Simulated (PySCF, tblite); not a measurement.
# C₆H₁₀GeOS: geometry, infrared bands and NMR shifts

What infrared bands and NMR shifts should C₆H₁₀GeOS (`CSC1=C([O][GeH3])C=CC1`) show?

Programs: tblite 0.8.0 and PySCF 2.14.0, with density-fitted response routines of our own. Each step states its level of theory. These are calculated values for one molecule in the gas phase, unless marked as measured. Atoms are numbered from 0 throughout.

## (1) Starting geometry

19 atoms, charge 0, multiplicity 1; geometry from: force field or distance geometry start.

Bonds of the start (Å): C0–S1 1.83, S1–C2 1.77, C2–C3 1.34, C3–O4 1.40, O4–Ge5 1.79, C3–C6 1.45, C6–C7 1.33, C7–C8 1.49, C8–C2 1.48, C0–H9 1.10, C0–H10 1.12, C0–H11 1.12, Ge5–H12 1.53, Ge5–H13 1.58, Ge5–H14 1.54, C6–H15 1.09, C7–H16 1.08, C8–H17 1.12, C8–H18 1.10.

## (2) Optimising the geometry with GFN2-xTB

What the job is given:

```
{"job": {"kind": "relax", "xc": "GFN2-xTB", "basis": "xTB"}, "charge": 0, "multiplicity": 1}
C      3.097900    -0.508300    -0.186100
S      1.375000    -1.124000    -0.274000
C      0.214900     0.214500    -0.382700
C     -1.108000     0.003400    -0.465200
O     -1.659300    -1.282900    -0.433800
Ge    -2.027600    -2.223400     1.040100
C     -1.773400     1.293400    -0.549700
C     -0.861300     2.262400    -0.523900
C      0.502800     1.666900    -0.422600
H      3.156000     0.577900    -0.022800
H      3.568200    -1.074800     0.655300
H      3.656300    -0.842100    -1.092700
H     -3.239200    -3.153900     0.938700
H     -0.780000    -3.157400     1.271500
H     -2.154300    -1.354300     2.304400
H     -2.856800     1.384700    -0.602200
H     -1.134000     3.305800    -0.580700
H      0.876200     2.029800     0.573900
H      1.137000     1.991500    -1.254800
```

Command:

```sh
> OMP_NUM_THREADS=1 python probes_run.py task.json out
```

This one command runs all jobs of the session in turn.

The program printed:

```text
step      E/eV     max force
  0    -738.58154    1.468
  1    -738.73076    1.057
  2    -738.82288    0.748
  3    -738.87246    0.555
  4    -738.90579    0.455
  5    -738.93362    0.483
  6    -738.95824    0.372
  7    -738.98163    0.385
  8    -738.99800    0.349
  9    -739.00937    0.264
 10    -739.01855    0.276
 11    -739.02769    0.295
 12    -739.03616    0.321
 13    -739.04321    0.211
 14    -739.04924    0.147
 15    -739.05458    0.172
 16    -739.05966    0.229
 17    -739.06450    0.197
 18    -739.06847    0.197
 19    -739.07232    0.211
 20    -739.07721    0.239
 21    -739.08251    0.184
 22    -739.08733    0.201
 23    -739.09172    0.173
 24    -739.09588    0.192
 25    -739.10004    0.234
 26    -739.10417    0.187
 27    -739.10735    0.149
 28    -739.10954    0.121
 29    -739.11148    0.138
 30    -739.11336    0.137
 31    -739.11505    0.097
 32    -739.11654    0.084
 33    -739.11795    0.085
 34    -739.11969    0.141
 35    -739.12204    0.176
 36    -739.12490    0.163
 37    -739.12797    0.129
 38    -739.13112    0.119
 39    -739.13441    0.173
 40    -739.13812    0.234
 41    -739.14248    0.228
 42    -739.14708    0.153
 43    -739.15176    0.143
 44    -739.15693    0.173
 45    -739.16265    0.221
 46    -739.16882    0.195
 47    -739.17381    0.310
 48    -739.17325    0.270
 49    -739.18297    0.163
 50    -739.18623    0.140
 51    -739.19046    0.115
 52    -739.19322    0.125
 53    -739.19619    0.146
 54    -739.19895    0.120
 55    -739.20119    0.092
 56    -739.20321    0.068
 57    -739.20450    0.070
 58    -739.20531    0.053
 59    -739.20604    0.050
 60    -739.20672    0.048
 61    -739.20713    0.046
 62    -739.20743    0.045
 63    -739.20776    0.048
 64    -739.20815    0.039
 65    -739.20851    0.048
 66    -739.20878    0.039
 67    -739.20899    0.028
 68    -739.20919    0.028
 69    -739.20939    0.031
 70    -739.20962    0.045
 71    -739.20995    0.051
 72    -739.21048    0.067
 73    -739.21127    0.089
 74    -739.21220    0.093
 75    -739.21301    0.077
 76    -739.21358    0.046
 77    -739.21401    0.048
 78    -739.21461    0.077
 79    -739.21548    0.086
 80    -739.21647    0.086
 81    -739.21730    0.072
 82    -739.21778    0.081
 83    -739.21825    0.068
 84    -739.21873    0.066
 85    -739.21948    0.054
 86    -739.21976    0.060
 87    -739.22010    0.052
 88    -739.22044    0.044
 89    -739.22086    0.038
 90    -739.22122    0.048
 91    -739.22163    0.055
 92    -739.22217    0.055
 93    -739.22290    0.071
 94    -739.22365    0.067
 95    -739.22426    0.059
 96    -739.22473    0.044
 97    -739.22531    0.067
 98    -739.22601    0.068
 99    -739.22666    0.065
100    -739.22712    0.048
101    -739.22753    0.046
102    -739.22788    0.061
103    -739.22827    0.060
104    -739.22856    0.041
105    -739.22882    0.047
106    -739.22909    0.049
107    -739.22943    0.049
108    -739.22982    0.057
109    -739.23035    0.063
110    -739.23112    0.072
111    -739.23219    0.098
112    -739.23342    0.082
113    -739.23452    0.070
114    -739.23547    0.072
115    -739.23676    0.097
116    -739.23892    0.149
117    -739.24074    0.213
118    -739.23905    0.262
119    -739.24667    0.134
120    -739.24955    0.119
121    -739.25579    0.171
122    -739.25854    0.109
123    -739.26080    0.112
124    -739.26237    0.112
125    -739.26391    0.092
126    -739.26569    0.103
127    -739.26703    0.102
128    -739.26880    0.170
129    -739.27107    0.086
130    -739.27384    0.069
131    -739.27537    0.070
132    -739.27641    0.069
133    -739.27727    0.075
134    -739.27864    0.083
135    -739.27978    0.075
136    -739.28077    0.088
137    -739.28201    0.094
138    -739.28378    0.106
139    -739.28585    0.083
140    -739.28736    0.105
141    -739.28931    0.102
142    -739.29107    0.085
143    -739.29291    0.084
144    -739.29478    0.130
145    -739.29653    0.125
146    -739.29819    0.122
147    -739.30016    0.102
148    -739.30221    0.106
149    -739.30426    0.119
150    -739.30682    0.122
151    -739.30934    0.138
152    -739.31153    0.148
153    -739.31332    0.140
154    -739.31564    0.116
155    -739.31812    0.099
156    -739.31989    0.105
157    -739.32172    0.093
158    -739.32344    0.129
159    -739.32511    0.131
160    -739.32555    0.174
161    -739.32752    0.165
162    -739.32861    0.085
163    -739.32938    0.071
164    -739.33057    0.075
165    -739.33152    0.069
166    -739.33280    0.093
167    -739.33410    0.125
168    -739.33518    0.107
169    -739.33693    0.107
170    -739.33902    0.087
171    -739.34000    0.082
172    -739.34092    0.083
173    -739.34166    0.082
174    -739.34263    0.082
175    -739.34381    0.086
176    -739.34541    0.085
177    -739.34628    0.086
178    -739.34740    0.071
179    -739.34843    0.068
180    -739.34939    0.054
181    -739.34985    0.060
182    -739.35033    0.050
183    -739.35089    0.054
184    -739.35145    0.049
185    -739.35195    0.049
186    -739.35238    0.059
187    -739.35280    0.052
188    -739.35320    0.045
189    -739.35349    0.029
190    -739.35370    0.027
191    -739.35388    0.030
192    -739.35407    0.033
193    -739.35426    0.035
194    -739.35443    0.025
195    -739.35454    0.023
196    -739.35462    0.018
197    -739.35467    0.015
198    -739.35472    0.012
199    -739.35475    0.011
200    -739.35477    0.012
201    -739.35480    0.012
202    -739.35484    0.014
203    -739.35489    0.015
204    -739.35495    0.017
205    -739.35499    0.015
206    -739.35502    0.012
207    -739.35504    0.012
208    -739.35507    0.012
209    -739.35509    0.012
210    -739.35511    0.012
211    -739.35514    0.012
212    -739.35518    0.013
213    -739.35521    0.012
214    -739.35523    0.010
215    -739.35525    0.007
```

Hardware: 1 thread of Arm Neoverse N1, shared host.

The steps of the relaxation: (not every step is listed)

```
step  energy from step 0 (eV)  largest force (eV/Å)
   0                   0.0000                1.4682
   1                  -0.1492                1.0573
   2                  -0.2413                0.7479
   3                  -0.2909                0.5545
   4                  -0.3243                0.4555
   5                  -0.3521                0.4828
   6                  -0.3767                0.3720
   7                  -0.4001                0.3852
   8                  -0.4165                0.3491
  28                  -0.5280                0.1208
  48                  -0.5917                0.2701
  68                  -0.6277                0.0282
  88                  -0.6389                0.0438
 108                  -0.6483                0.0568
 128                  -0.6873                0.1698
 148                  -0.7207                0.1056
 168                  -0.7536                0.1066
 188                  -0.7717                0.0445
 208                  -0.7735                0.0117
 210                  -0.7736                0.0123
 211                  -0.7736                0.0123
 212                  -0.7736                0.0128
 213                  -0.7737                0.0117
 214                  -0.7737                0.0105
 215                  -0.7737                0.0066
```

Distances of close pairs at the start and the end, largest changes first:

```
   bond  before (Å)  after (Å)  change (Å)
Ge5–H13       1.576      1.494      -0.081
  C3–O4       1.400      1.334      -0.066
Ge5–H14       1.539      1.500      -0.039
Ge5–H12       1.531      1.498      -0.033
 C0–H10       1.118      1.085      -0.033
 C8–H17       1.124      1.092      -0.032
 C0–H11       1.116      1.085      -0.031
  S1–C2       1.775      1.753      -0.021
```

The end geometry stands in the next job.

## (3) Vibrational analysis with GFN2-xTB

What the job is given:

```
{"job": {"kind": "ir", "xc": "GFN2-xTB", "basis": "xTB"}, "charge": 0, "multiplicity": 1}
C      2.311569    -0.654152     0.828417
S      1.239954    -1.127802    -0.572953
C      0.167961     0.258961    -0.621505
C     -1.079363     0.286137    -0.101854
O     -1.740834    -0.658941     0.567588
Ge    -1.252453    -2.331644     0.915276
C     -1.662531     1.591516    -0.369854
C     -0.785996     2.333187    -1.058144
C      0.464484     1.556745    -1.304132
H      1.705209    -0.518170     1.720550
H      3.015543    -1.467277     0.971084
H      2.841120     0.260670     0.582223
H     -2.508463    -2.715892     1.635238
H     -1.066369    -3.110449    -0.346205
H     -0.081899    -2.376617     1.852882
H     -2.648057     1.868924    -0.044100
H     -0.920764     3.343502    -1.398240
H      1.342628     2.059603    -0.892775
H      0.648459     1.410949    -2.370956
```

The program printed:

```text
mode    cm-1     km/mol
  1      40.0      2.32
  2      79.8      1.00
  3     108.8      1.78
  4     117.5     11.28
  5     125.4      7.12
  6     208.2      0.33
  7     212.7      0.47
  8     281.7      5.68
  9     290.6     10.65
 10     321.7      4.63
 11     373.4     12.18
 12     464.9     34.79
 13     533.2     20.26
 14     555.5     80.58
 15     585.2     11.82
 16     618.8     70.55
 17     698.9    187.72
 18     704.9     30.38
 19     753.7     27.68
 20     763.4    143.33
 21     792.8    162.84
 22     807.7      5.46
 23     847.9    145.39
 24     856.6      0.55
 25     894.7      2.11
 26     934.9      1.68
 27     944.1     19.32
 28    1000.7     30.26
 29    1034.0     22.66
 30    1048.9      0.25
 31    1090.7      1.45
 32    1135.6     18.26
 33    1223.2    122.70
 34    1255.9     33.62
 35    1307.9      2.61
 36    1323.4     75.30
 37    1402.8      6.86
 38    1444.9      3.87
 39    1449.7      6.28
 40    1562.5     48.43
 41    1641.8    133.78
 42    1945.3     85.79
 43    2025.8    427.20
 44    2048.5    462.28
 45    2948.4      9.78
 46    2974.2     11.65
 47    3009.3      9.40
 48    3038.7      8.23
 49    3059.1      5.51
 50    3131.8     15.23
 51    3148.4     30.81
```

Hardware: 1 thread of Arm Neoverse N1, shared host.

The strongest bands and the atoms that carry them (share of the mass-weighted mode):

```
cm⁻¹  km/mol                                atoms
 699   187.7                    O4 30 %, H14 11 %
 763   143.3         H12 29 %, H14 26 %, H13 25 %
 793   162.8         H13 46 %, H14 27 %, H12 20 %
 848   145.4         H12 49 %, H14 35 %, H13 13 %
1223   122.7  H16 22 %, C8 20 %, C3 17 %, C2 15 %
1642   133.8   C3 31 %, C6 25 %, C7 21 %, C2 19 %
2026   427.2         H12 46 %, H14 30 %, H13 23 %
2048   462.3                   H13 56 %, H12 41 %
```

## (4) NMR shieldings: PBE0/pcSseg-1

Same as in step 3 but for these lines:

```diff
@@ -1,2 +1,2 @@
-{"job": {"kind": "ir", "xc": "GFN2-xTB", "basis": "xTB"}, "charge": 0, "multiplicity": 1}
+{"job": {"kind": "nmr", "xc": "PBE0", "basis": "pcSseg-1"}, "charge": 0, "multiplicity": 1}
 C      2.311569    -0.654152     0.828417
```

With the program's defaults for keys left out, this is: GIAO PBE0/pcSseg-1 NMR shielding, non-relativistic, gas phase.

The program printed:

```text
coarse grid: 74712 points
cycle   1  E = -2783.8852661141  dE =  7.960e-01  |g| = 1.063e+00  |ddm| = 4.338e+00
cycle   2  E = -2783.7487779848  dE =  1.365e-01  |g| = 1.343e+00  |ddm| = 1.662e+00
cycle   3  E = -2783.9892875739  dE = -2.405e-01  |g| = 2.968e-01  |ddm| = 1.238e+00
cycle   4  E = -2784.0050529484  dE = -1.577e-02  |g| = 8.951e-02  |ddm| = 3.134e-01
cycle   5  E = -2784.0063956292  dE = -1.343e-03  |g| = 3.218e-02  |ddm| = 1.183e-01
cycle   6  E = -2784.0066483133  dE = -2.527e-04  |g| = 6.395e-03  |ddm| = 3.990e-02
cycle   7  E = -2784.0066561269  dE = -7.814e-06  |g| = 1.466e-03  |ddm| = 7.160e-03
final grid: 156960 points
cycle   8  E = -2784.0066830170  dE =  1.052e-08  |g| = 1.760e-03  |ddm| = 6.148e-03
cycle   9  E = -2784.0066823630  dE =  6.540e-07  |g| = 2.453e-03  |ddm| = 5.190e-03
cycle  10  E = -2784.0066837399  dE = -1.377e-06  |g| = 3.171e-04  |ddm| = 2.712e-03
cycle  11  E = -2784.0066837657  dE = -2.584e-08  |g| = 5.342e-05  |ddm| = 4.426e-04
cycle  12  E = -2784.0066837664  dE = -6.339e-10  |g| = 8.566e-06  |ddm| = 5.067e-05
converged SCF energy = -2784.0066837664

GIAO shielding tensors (ppm)
atom      isotropic    diamagn.    paramagn.     s11        s22        s33       span
  0 C      158.181     251.879     -93.698    136.590    150.540    187.413     50.823
  1 S      596.496    1059.006    -462.510    401.696    598.085    789.708    388.012
  2 C       75.121     265.237    -190.116      9.277     92.436    123.649    114.372
  3 C       15.245     250.356    -235.111    -79.843     35.635     89.942    169.785
  4 O      237.170     404.383    -167.212    124.728    246.102    340.681    215.953
  5 Ge    1407.695    2754.603   -1346.908   1313.607   1320.375   1589.102    275.495
  6 C       47.223     252.995    -205.773    -51.143     55.105    137.706    188.848
  7 C       41.669     257.706    -216.037    -66.613     32.298    159.322    225.935
  8 C      142.202     248.872    -106.670    127.552    139.354    159.701     32.149
  9 H       29.769      32.015      -2.246     24.969     29.505     34.833      9.864
 10 H       30.066      30.042       0.024     25.601     26.031     38.565     12.964
 11 H       29.338      31.068      -1.731     23.728     28.156     36.129     12.401
 12 H       26.739      28.323      -1.583     19.149     22.200     38.869     19.719
 13 H       25.721      28.801      -3.080     18.484     23.144     35.536     17.051
 14 H       26.029      29.370      -3.341     18.842     24.124     35.120     16.278
 15 H       25.099      30.934      -5.834     23.149     25.199     26.950      3.801
 16 H       24.924      30.531      -5.607     23.704     25.235     25.832      2.128
 17 H       28.487      30.632      -2.145     23.182     28.622     33.658     10.476
 18 H       28.641      29.589      -0.948     23.801     27.289     34.834     11.033
```

Wall time 90 s (1 thread of Arm Neoverse N1, shared host); peak memory 1.1 GiB.

The references, computed at this level on geometries of the same kind, shield at (ppm): ¹H TMS 31.72, ¹³C TMS 186.9, ¹⁷O H2O 336.1, ³³S CS2 504, ⁷³Ge GeMe4 1331. Their shielding less the atom's gives the shift. The references are single molecules in the gas phase, so shifts against H2O, NH3, PH3, H3PO4 or CFCl3 are not on the usual liquid scales and can be off by tens of ppm. Atoms listed in one row are averaged.

```
        atoms                                    environment  σ (ppm)  δ (ppm)
           C3                   alkene carbon bearing oxygen     15.2    171.7
           C7                                      alkene CH     41.7    145.3
           C6                                      alkene CH     47.2    139.7
           C2  β carbon of an enol-ether or enamine type C=C     75.1    111.8
           C8                                allylic sp3 CH2    142.2     44.7
           C0                      methyl carbon bonded to S    158.2     28.7
          H16                       hydrogen on an alkene CH    24.92     6.79
          H15                       hydrogen on an alkene CH    25.10     6.62
H12, H13, H14            hydrogen on a germanium bonded to O    26.16     5.55
     H17, H18                 hydrogen on an allylic sp3 CH2    28.56     3.15
 H9, H10, H11        hydrogen on a methyl carbon bonded to S    29.72     1.99
           S1                                 sulfide sulfur      596      -93
           O4                         oxygen bonded to C, Ge    237.2     98.9
          Ge5                     germanium bonded to O, 3 H     1408      -77
```

Charges from the same density, by scheme (e):

```
atoms  Mulliken    IAO  Hirshfeld  ESP fit
   C0     -0.35  -0.50      -0.12    -0.40
   S1      0.00   0.14       0.03    -0.17
   C2     -0.50  -0.25      -0.07    -0.05
   C3      0.41   0.21       0.06     0.58
   O4     -0.70  -0.54      -0.21    -0.45
  Ge5      0.51   0.72       0.37     0.44
   C6     -0.06  -0.18      -0.06    -0.51
   C7     -0.14  -0.14      -0.04    -0.03
   C8     -0.04  -0.27      -0.08    -0.41
```

Mayer bond orders: C0–S1 0.95, S1–C2 1.09, C2–C3 1.56, C3–O4 1.01, O4–Ge5 0.71, C3–C6 1.13, C6–C7 1.76, C7–C8 1.06, C8–C2 1.01.

Ring of atoms C2, C3, C6, C7, C8: NICS(0) -4.6, NICS(1) -5.4, NICS(1)zz -8.8 ppm (means of both faces).

## (5) Summary of results

| quantity | value |
| --- | --- |
| strongest single infrared mode (GFN2-xTB) | 2048 cm⁻¹, 462 km/mol |
| zero-point energy (GFN2-xTB) | 84.6 kcal/mol |
| ¹³C shifts against TMS (PBE0/pcSseg-1) | 171.7, 145.3, 139.7, 111.8, 44.7, 28.7 ppm |
| ¹H shifts against TMS (PBE0/pcSseg-1, means over atoms taken as alike) | 6.79, 6.62, 5.55, 3.15, 1.99 ppm |
| ³³S shifts against CS2 (PBE0/pcSseg-1) | -93 ppm |
| ¹⁷O shifts against H2O (PBE0/pcSseg-1) | 98.9 ppm |
| ⁷³Ge shifts against GeMe4 (PBE0/pcSseg-1) | -77 ppm |

In words: Relaxing lowered the energy by 0.774 eV in 215 steps; the close pair that moved most is Ge5–H13, from 1.576 to 1.494 Å. All 51 modes are real, so the xTB geometry is a minimum. The strongest single mode, at 2048 cm⁻¹, moves mainly H13 and H12. GFN2-xTB is a fitted tight-binding method: band positions and strengths are rough. Its intensities can rank the bands wrongly. At PBE0/pcSseg-1: Shielding is most anisotropic at S1 (span 388 ppm, paramagnetic term -463 ppm). Spin-orbit coupling is left out, which matters for shieldings and couplings at and beside the heavy atoms.
